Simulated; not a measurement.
This script makes vertical energies of changing the electron count of CH6BrNSi, SMILES N[SiH2]CBr with the program's Python interface.

Script `ch6brnsi.py`:
```python
"""Removing and adding an electron on CH6BrNSi at fixed geometry."""

import dft


def energy(molecule, charge=0, unpaired=0):
    calc = molecule.calculation().basis(gaussian="def2-SVPD").functional("r2scan")
    if charge:
        calc = calc.charge(charge)
    if unpaired:
        calc = calc.spin("collinear", total=unpaired)
    return calc.run(threads=1).report["free_energy_ev"]

geometry_ang = [
    ("N", (-1.3975, 0.1794, -0.8824)),
    ("Si", (-0.4512, -0.6655, 0.1593)),
    ("C", (1.0559, 0.2239, 0.6232)),
    ("Br", (2.196, 0.7206, -0.9494)),
    ("H", (-0.9375, 0.4166, -1.7722)),
    ("H", (-1.6837, 1.1408, -0.4888)),
    ("H", (-0.1208, -1.9362, -0.5209)),
    ("H", (-1.229, -0.9207, 1.3526)),
    ("H", (0.8946, 1.1772, 1.205)),
    ("H", (1.7562, -0.3873, 1.2764)),
]
ch6brnsi = dft.Crystal.molecule()
for symbol, xyz in geometry_ang:
    ch6brnsi = ch6brnsi.atom(symbol, xyz)

# total-energy differences at one geometry
parent = energy(ch6brnsi, 0, 0)
cation = energy(ch6brnsi, 1, 1)
print(f"E(N)   = {parent:.5f} eV")
print(f"E(N-1) = {cation:.5f} eV  (1 unpaired)")
print(f"vertical ionisation energy {cation - parent:.3f} eV")
anion = energy(ch6brnsi, -1, 1)
print(f"E(N+1) = {anion:.5f} eV  (1 unpaired)")
print(f"vertical electron affinity {parent - anion:.3f} eV" + ("" if anion < parent else " (unbound in this basis)"))
print(f"fundamental gap IP - EA = {cation + anion - 2 * parent:.3f} eV")
```

What does it cost to change the electron count at this fixed geometry?

At this unrelaxed geometry removing an electron costs 9.52 eV and an added one is unbound in this basis (by 0.66 eV).

The output:

```console
$ python ch6brnsi.py
E(N)   = -80534.07688 eV
E(N-1) = -80524.56166 eV  (1 unpaired)
vertical ionisation energy 9.515 eV
E(N+1) = -80533.41899 eV  (1 unpaired)
vertical electron affinity -0.658 eV (unbound in this basis)
fundamental gap IP - EA = 10.173 eV
```

Notes:
- Total energies depend on the basis set; only differences at equal settings carry meaning.
- The geometry is a force-field or estimated start, not a minimum of this method, and the basis set is short of its limit. All parts are taken at fixed geometry, without zero-point energy. At an unrelaxed start these energies can be a whole eV from those at the minimum, and a small affinity can change sign.
- A negative electron affinity means that the anion is unbound here; its size hangs on the basis and tends to about zero as the basis grows, and so does its part in any gap built on it.
- Timing: 79 s on 1 thread of AMD EPYC 7B13 (Zen 3), on a shared host, peak memory 0.42 GiB.
